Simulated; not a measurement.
# Al₂SiH₃Br: geometry optimisation

The task: find the minimum of Al₂SiH₃Br nearest to the start.

Method: RHF/def2-SVP; program: unnamed code.

## Step 1: The system as given

SMILES `Br[SiH]1[AlH][AlH]1`, 7 atoms, charge 0, spin multiplicity 1.

Atoms are counted from 1 here; the program's logs count them from 0.

Bond lengths: Br1–Si2 2.439 Å, Br1–Al3 2.555 Å, Si2–Al3 2.584 Å, Si2–Al4 2.383 Å, Si2–H5 1.520 Å, Al3–Al4 2.512 Å, Al3–H6 1.601 Å, Al4–H7 1.609 Å. Angles: Si2–Br1–Al3 62.3°, Br1–Si2–Al3 61.1°, Br1–Si2–Al4 100.3°, Br1–Si2–H5 97.5°, Al3–Si2–Al4 60.6°, Al3–Si2–H5 139.0°, Al4–Si2–H5 159.2°, Br1–Al3–Si2 56.7°, Br1–Al3–Al4 93.9°, Br1–Al3–H6 106.2°, Si2–Al3–Al4 55.7°, Si2–Al3–H6 141.3°, Al4–Al3–H6 159.3°, Si2–Al4–Al3 63.7°, Si2–Al4–H7 120.4°, Al3–Al4–H7 133.6°.

Geometry (Å):

```xyz
7
Al2BrH3Si
Br   -1.3159   -1.5679    1.0255
Si   -1.0147    0.1193   -0.7093
Al    0.6939   -0.0033    1.2257
Al    1.2958   -0.1884   -1.2060
H    -2.4836    0.4478   -0.9238
H     0.8431    0.3332    2.7837
H     2.0427    0.7913   -2.2416
```

## Step 2: Relaxation

File input.yaml:

```yaml
crystal:
  periodic: [false, false, false]
  atoms:
    - { symbol: Br, position_ang: [-1.315894, -1.567885, 1.025515] }
    - { symbol: Si, position_ang: [-1.014704, 0.119266, -0.709274] }
    - { symbol: Al, position_ang: [0.69388, -0.003266, 1.225742] }
    - { symbol: Al, position_ang: [1.295836, -0.188428, -1.206001] }
    - { symbol: H, position_ang: [-2.483631, 0.447799, -0.923836] }
    - { symbol: H, position_ang: [0.843056, 0.333169, 2.783714] }
    - { symbol: H, position_ang: [2.042658, 0.791345, -2.241559] }
basis:
  gaussian: { orbitals: def2-SVP }
hamiltonian:
  xc: hf
output:
  forces: true
relax:
  f_tol: 0.003
  max_steps: 120
```

The run is started by

```console
$ dft run input.yaml --threads 1 --pin off --max-ram 2560MiB --backend cpu --events-out ev --progress --plain --runs-dir out
```

The log of the run:

```text
Warning: RAYON_NUM_THREADS=1 ignored (pool sized by the plan → 1); use --threads N
The last accepted step is kept in <dir> (removed where the run ends without a failure and the disk answers)
Engine: dft, aarch64-unknown-linux-gnu
Functional definition: HF
  exchange = exact_x
  correlation = 0
1012 factors; integrals over basis functions are off by at most 2.5e-4 eV
mean field evaluation 1: about -91057.4817 eV, gradient 1.3e1 eV
mean field evaluation 2: about -91057.5015 eV, gradient 1.3e1 eV
mean field evaluation 4: about -91058.6147 eV, gradient 2.0e0 eV
mean field evaluation 8: about -91058.6490 eV, gradient 2.5e-1 eV
mean field -91058.65052293 eV, -3346.3436849476 hartree, gradient 2.5e-5 eV, S^2 0.000000; 0 other end points of the search recorded, 0 dependent functions left out
the calculation of the forces begins
reference -91058.65052293 eV, -3346.3436849476 hartree; 39, 39 occupied and 62, 62 virtual orbitals, 1012 factors
relax step   1: F+E_penalty+E_count = -91058.65052293 eV  Δ(F+E_penalty+E_count) = +0.000e0 eV  max|allowed force component| = 7.032e-1 eV/Å  Δτ_max = 0.0000 Å  (37 SCF iters, accepted)
these checks for a lower state are left out or cut short: starts, cluster_reference, orbital_swaps, neighbouring_geometries, increment
1012 factors; integrals over basis functions are off by at most 2.5e-4 eV
mean field evaluation 16: about -91058.7050 eV, gradient 1.4e-1 eV
mean field -91058.70508178 eV, -3346.3456899482 hartree, gradient 1.1e-5 eV, S^2 0.000000; 0 other end points of the search recorded, 0 dependent functions left out
the calculation of the forces begins
reference -91058.70508178 eV, -3346.3456899482 hartree; 39, 39 occupied and 62, 62 virtual orbitals, 1012 factors
relax step   2: F+E_penalty+E_count = -91058.70508178 eV  Δ(F+E_penalty+E_count) = -5.456e-2 eV  max|allowed force component| = 1.668e-1 eV/Å  Δτ_max = 0.0797 Å  (34 SCF iters, accepted)
these checks for a lower state are left out or cut short: starts, cluster_reference, orbital_swaps, neighbouring_geometries, increment
1012 factors; integrals over basis functions are off by at most 2.3e-4 eV
mean field -91058.72049374 eV, -3346.3462563273 hartree, gradient 1.5e-5 eV, S^2 0.000000; 0 other end points of the search recorded, 0 dependent functions left out
the calculation of the forces begins
reference -91058.72049374 eV, -3346.3462563273 hartree; 39, 39 occupied and 62, 62 virtual orbitals, 1012 factors
relax step   3: F+E_penalty+E_count = -91058.72049374 eV  Δ(F+E_penalty+E_count) = -1.541e-2 eV  max|allowed force component| = 9.641e-2 eV/Å  Δτ_max = 0.0627 Å  (35 SCF iters, accepted)
these checks for a lower state are left out or cut short: starts, cluster_reference, orbital_swaps, neighbouring_geometries, increment
1012 factors; integrals over basis functions are off by at most 2.2e-4 eV
mean field evaluation 32: about -91058.7347 eV, gradient 4.3e-4 eV
mean field -91058.73472119 eV, -3346.3467791766 hartree, gradient 2.0e-5 eV, S^2 0.000000; 0 other end points of the search recorded, 0 dependent functions left out
the calculation of the forces begins
reference -91058.73472119 eV, -3346.3467791766 hartree; 39, 39 occupied and 62, 62 virtual orbitals, 1012 factors
relax step   4: F+E_penalty+E_count = -91058.73472119 eV  Δ(F+E_penalty+E_count) = -1.423e-2 eV  max|allowed force component| = 1.507e-1 eV/Å  Δτ_max = 0.1108 Å  (37 SCF iters, accepted)
these checks for a lower state are left out or cut short: starts, cluster_reference, orbital_swaps, neighbouring_geometries, increment
1012 factors; integrals over basis functions are off by at most 2.2e-4 eV
mean field -91058.74365627 eV, -3346.3471075348 hartree, gradient 2.5e-5 eV, S^2 0.000000; 0 other end points of the search recorded, 0 dependent functions left out
the calculation of the forces begins
reference -91058.74365627 eV, -3346.3471075348 hartree; 39, 39 occupied and 62, 62 virtual orbitals, 1012 factors
relax step   5: F+E_penalty+E_count = -91058.74365627 eV  Δ(F+E_penalty+E_count) = -8.935e-3 eV  max|allowed force component| = 2.451e-1 eV/Å  Δτ_max = 0.1408 Å  (33 SCF iters, accepted)
these checks for a lower state are left out or cut short: starts, cluster_reference, orbital_swaps, neighbouring_geometries, increment
1012 factors; integrals over basis functions are off by at most 2.1e-4 eV
mean field -91058.74733289 eV, -3346.3472426479 hartree, gradient 1.5e-5 eV, S^2 0.000000; 0 other end points of the search recorded, 0 dependent functions left out
the calculation of the forces begins
reference -91058.74733289 eV, -3346.3472426479 hartree; 39, 39 occupied and 62, 62 virtual orbitals, 1012 factors
relax step   6: F+E_penalty+E_count = -91058.74733289 eV  Δ(F+E_penalty+E_count) = -3.677e-3 eV  max|allowed force component| = 1.909e-1 eV/Å  Δτ_max = 0.0578 Å  (35 SCF iters, accepted)
these checks for a lower state are left out or cut short: starts, cluster_reference, orbital_swaps, neighbouring_geometries, increment
1012 factors; integrals over basis functions are off by at most 2.0e-4 eV
mean field -91058.74048131 eV, -3346.3469908571 hartree, gradient 1.1e-5 eV, S^2 0.000000; 0 other end points of the search recorded, 0 dependent functions left out
the calculation of the forces begins
reference -91058.74048131 eV, -3346.3469908571 hartree; 39, 39 occupied and 62, 62 virtual orbitals, 1012 factors
relax step   7: F+E_penalty+E_count = -91058.74048131 eV  Δ(F+E_penalty+E_count) = +6.852e-3 eV  max|allowed force component| = 2.280e-1 eV/Å  Δτ_max = 0.1546 Å  (35 SCF iters, rejected (line search))
these checks for a lower state are left out or cut short: starts, cluster_reference, orbital_swaps, neighbouring_geometries, increment
1012 factors; integrals over basis functions are off by at most 2.0e-4 eV
mean field -91058.75142257 eV, -3346.3473929410 hartree, gradient 2.2e-5 eV, S^2 0.000000; 0 other end points of the search recorded, 0 dependent functions left out
the calculation of the forces begins
reference -91058.75142257 eV, -3346.3473929410 hartree; 39, 39 occupied and 62, 62 virtual orbitals, 1012 factors
relax step   8: F+E_penalty+E_count = -91058.75142257 eV  Δ(F+E_penalty+E_count) = -4.090e-3 eV  max|allowed force component| = 3.991e-2 eV/Å  Δτ_max = 0.0756 Å  (35 SCF iters, accepted)
these checks for a lower state are left out or cut short: starts, cluster_reference, orbital_swaps, neighbouring_geometries, increment
1012 factors; integrals over basis functions are off by at most 2.0e-4 eV
mean field evaluation 64: about -91058.7274 eV, gradient 7.3e-3 eV
mean field -91058.75175486 eV, -3346.3474051523 hartree, gradient 2.1e-5 eV, S^2 0.000000; 0 other end points of the search recorded, 0 dependent functions left out
the calculation of the forces begins
reference -91058.75175486 eV, -3346.3474051523 hartree; 39, 39 occupied and 62, 62 virtual orbitals, 1012 factors
relax step   9: F+E_penalty+E_count = -91058.75175486 eV  Δ(F+E_penalty+E_count) = -3.323e-4 eV  max|allowed force component| = 1.600e-2 eV/Å  Δτ_max = 0.0271 Å  (35 SCF iters, accepted)
these checks for a lower state are left out or cut short: starts, cluster_reference, orbital_swaps, neighbouring_geometries, increment
1012 factors; integrals over basis functions are off by at most 2.0e-4 eV
mean field -91058.75186716 eV, -3346.3474092793 hartree, gradient 1.9e-5 eV, S^2 0.000000; 0 other end points of the search recorded, 0 dependent functions left out
the calculation of the forces begins
reference -91058.75186716 eV, -3346.3474092793 hartree; 39, 39 occupied and 62, 62 virtual orbitals, 1012 factors
relax step  10: F+E_penalty+E_count = -91058.75186716 eV  Δ(F+E_penalty+E_count) = -1.123e-4 eV  max|allowed force component| = 1.250e-2 eV/Å  Δτ_max = 0.0128 Å  (30 SCF iters, accepted)
these checks for a lower state are left out or cut short: starts, cluster_reference, orbital_swaps, neighbouring_geometries, increment
1012 factors; integrals over basis functions are off by at most 2.1e-4 eV
mean field -91058.75190636 eV, -3346.3474107198 hartree, gradient 1.2e-5 eV, S^2 0.000000; 0 other end points of the search recorded, 0 dependent functions left out
the calculation of the forces begins
reference -91058.75190636 eV, -3346.3474107198 hartree; 39, 39 occupied and 62, 62 virtual orbitals, 1012 factors
relax step  11: F+E_penalty+E_count = -91058.75190636 eV  Δ(F+E_penalty+E_count) = -3.920e-5 eV  max|allowed force component| = 7.640e-3 eV/Å  Δτ_max = 0.0101 Å  (30 SCF iters, accepted)
these checks for a lower state are left out or cut short: starts, cluster_reference, orbital_swaps, neighbouring_geometries, increment
1012 factors; integrals over basis functions are off by at most 2.1e-4 eV
mean field -91058.75191465 eV, -3346.3474110246 hartree, gradient 5.8e-5 eV, S^2 0.000000; 0 other end points of the search recorded, 0 dependent functions left out
the calculation of the forces begins
reference -91058.75191465 eV, -3346.3474110246 hartree; 39, 39 occupied and 62, 62 virtual orbitals, 1012 factors
relax step  12: F+E_penalty+E_count = -91058.75191465 eV  Δ(F+E_penalty+E_count) = -8.295e-6 eV  max|allowed force component| = 6.083e-3 eV/Å  Δτ_max = 0.0017 Å  (26 SCF iters, accepted)
these checks for a lower state are left out or cut short: starts, cluster_reference, orbital_swaps, neighbouring_geometries, increment
1012 factors; integrals over basis functions are off by at most 2.1e-4 eV
mean field -91058.75192096 eV, -3346.3474112565 hartree, gradient 3.8e-5 eV, S^2 0.000000; 0 other end points of the search recorded, 0 dependent functions left out
the calculation of the forces begins
reference -91058.75192096 eV, -3346.3474112565 hartree; 39, 39 occupied and 62, 62 virtual orbitals, 1012 factors
relax step  13: F+E_penalty+E_count = -91058.75192096 eV  Δ(F+E_penalty+E_count) = -6.309e-6 eV  max|allowed force component| = 3.475e-3 eV/Å  Δτ_max = 0.0012 Å  (25 SCF iters, accepted)
these checks for a lower state are left out or cut short: starts, cluster_reference, orbital_swaps, neighbouring_geometries, increment
1012 factors; integrals over basis functions are off by at most 2.1e-4 eV
mean field -91058.75192354 eV, -3346.3474113512 hartree, gradient 5.4e-5 eV, S^2 0.000000; 0 other end points of the search recorded, 0 dependent functions left out
the calculation of the forces begins
reference -91058.75192354 eV, -3346.3474113512 hartree; 39, 39 occupied and 62, 62 virtual orbitals, 1012 factors
relax step  14: F+E_penalty+E_count = -91058.75192354 eV  Δ(F+E_penalty+E_count) = -2.579e-6 eV  max|allowed force component| = 3.599e-3 eV/Å  Δτ_max = 0.0023 Å  (25 SCF iters, accepted)
these checks for a lower state are left out or cut short: starts, cluster_reference, orbital_swaps, neighbouring_geometries, increment
1012 factors; integrals over basis functions are off by at most 2.1e-4 eV
mean field evaluation 96: about -91058.7519 eV, gradient 1.2e-5 eV
mean field -91058.75192408 eV, -3346.3474113710 hartree, gradient 3.3e-5 eV, S^2 0.000000; 0 other end points of the search recorded, 0 dependent functions left out
the calculation of the forces begins
reference -91058.75192408 eV, -3346.3474113710 hartree; 39, 39 occupied and 62, 62 virtual orbitals, 1012 factors
relax step  15: F+E_penalty+E_count = -91058.75192408 eV  Δ(F+E_penalty+E_count) = -5.369e-7 eV  max|allowed force component| = 3.793e-3 eV/Å  Δτ_max = 0.0011 Å  (26 SCF iters, accepted)
these checks for a lower state are left out or cut short: starts, cluster_reference, orbital_swaps, neighbouring_geometries, increment
1012 factors; integrals over basis functions are off by at most 2.1e-4 eV
mean field -91058.75192506 eV, -3346.3474114070 hartree, gradient 2.3e-5 eV, S^2 0.000000; 0 other end points of the search recorded, 0 dependent functions left out
the calculation of the forces begins
reference -91058.75192506 eV, -3346.3474114070 hartree; 39, 39 occupied and 62, 62 virtual orbitals, 1012 factors
relax step  16: F+E_penalty+E_count = -91058.75192506 eV  Δ(F+E_penalty+E_count) = -9.794e-7 eV  max|allowed force component| = 1.046e-3 eV/Å  Δτ_max = 0.0008 Å  (27 SCF iters, accepted)
1012 factors; integrals over basis functions are off by at most 2.1e-4 eV
mean field -91058.75192506 eV, -3346.3474114070 hartree, gradient 2.3e-5 eV, S^2 0.000000; 1 other end points of the search recorded, 0 dependent functions left out
the calculation of the forces begins
reference -91058.75192506 eV, -3346.3474114070 hartree; 39, 39 occupied and 62, 62 virtual orbitals, 1012 factors
Total energy: -91058.75192506 eV, -3346.3474114070 hartree
Atom 0 at    -1.050569    -1.816931     0.721914 Å, force     0.000229     0.000210     0.000095 eV/Å
Atom 1 at    -1.098227     0.350698    -0.496862 Å, force     0.000701    -0.000424     0.000001 eV/Å
Atom 2 at     0.583504     0.174512     1.306092 Å, force    -0.000004    -0.000126    -0.001046 eV/Å
Atom 3 at     1.245033     0.073943    -1.158250 Å, force     0.000018     0.000343     0.000279 eV/Å
Atom 4 at    -2.531429     0.466864    -0.857879 Å, force    -0.000492     0.000264    -0.000056 eV/Å
Atom 5 at     0.759850     0.326223     2.862186 Å, force    -0.000053    -0.000062     0.000226 eV/Å
Atom 6 at     2.153038     0.356691    -2.422900 Å, force    -0.000400    -0.000205     0.000501 eV/Å
Dipole moment:     0.223727     0.273880    -0.211697 e Å
```

Wall time 44 s (1 thread of Arm Neoverse V2, shared host); peak memory 0.22 GiB.

Step by step: (the energy doesn't fall at every step)

| step | energy from step 1 (eV) | largest force component (eV/Å) |
| --- | --- | --- |
| 1 | 0.0000 | 0.7032 |
| 2 | -0.0546 | 0.1668 |
| 3 | -0.0700 | 0.0964 |
| 4 | -0.0842 | 0.1507 |
| 5 | -0.0931 | 0.2451 |
| 6 | -0.0968 | 0.1909 |
| 7 | -0.0900 | 0.2280 |
| 8 | -0.1009 | 0.0399 |
| 9 | -0.1012 | 0.0160 |
| 10 | -0.1013 | 0.0125 |
| 11 | -0.1014 | 0.0076 |
| 12 | -0.1014 | 0.0061 |
| 13 | -0.1014 | 0.0035 |
| 14 | -0.1014 | 0.0036 |
| 15 | -0.1014 | 0.0038 |
| 16 | -0.1014 | 0.0010 |

Bond lengths before and after, largest changes first:

| bond | before (Å) | after (Å) | change (Å) |
| --- | --- | --- | --- |
| Si2–Al3 | 2.584 | 2.472 | -0.112 |
| Br1–Al3 | 2.555 | 2.641 | +0.087 |
| Si2–Al4 | 2.383 | 2.450 | +0.067 |
| Br1–Si2 | 2.439 | 2.487 | +0.049 |
| Al3–Al4 | 2.512 | 2.554 | +0.042 |
| Si2–H5 | 1.520 | 1.483 | -0.038 |
| Al3–H6 | 1.601 | 1.573 | -0.027 |
| Al4–H7 | 1.609 | 1.582 | -0.027 |

## Step 3: What came out

```
             quantity      value
        energy gained  0.1014 eV
root mean square move    0.318 Å
        dipole moment     1.98 D
```

What this shows: Bond lengths: Br1–Si2 2.487 Å, Br1–Al3 2.641 Å, Si2–Al3 2.472 Å, Si2–Al4 2.450 Å, Si2–H5 1.483 Å, Al3–Al4 2.554 Å, Al3–H6 1.573 Å, Al4–H7 1.582 Å. Angles: Si2–Br1–Al3 57.5°, Br1–Si2–Al3 64.4°, Br1–Si2–Al4 90.9°, Br1–Si2–H5 101.9°, Al3–Si2–Al4 62.5°, Al3–Si2–H5 147.2°, Al4–Si2–H5 150.2°, Br1–Al3–Si2 58.1°, Br1–Al3–Al4 85.2°, Br1–Al3–H6 111.1°, Si2–Al3–Al4 58.3°, Si2–Al3–H6 142.3°, Al4–Al3–H6 158.3°, Si2–Al4–Al3 59.2°, Si2–Al4–H7 138.1°, Al3–Al4–H7 155.9°. No frequencies were computed here.
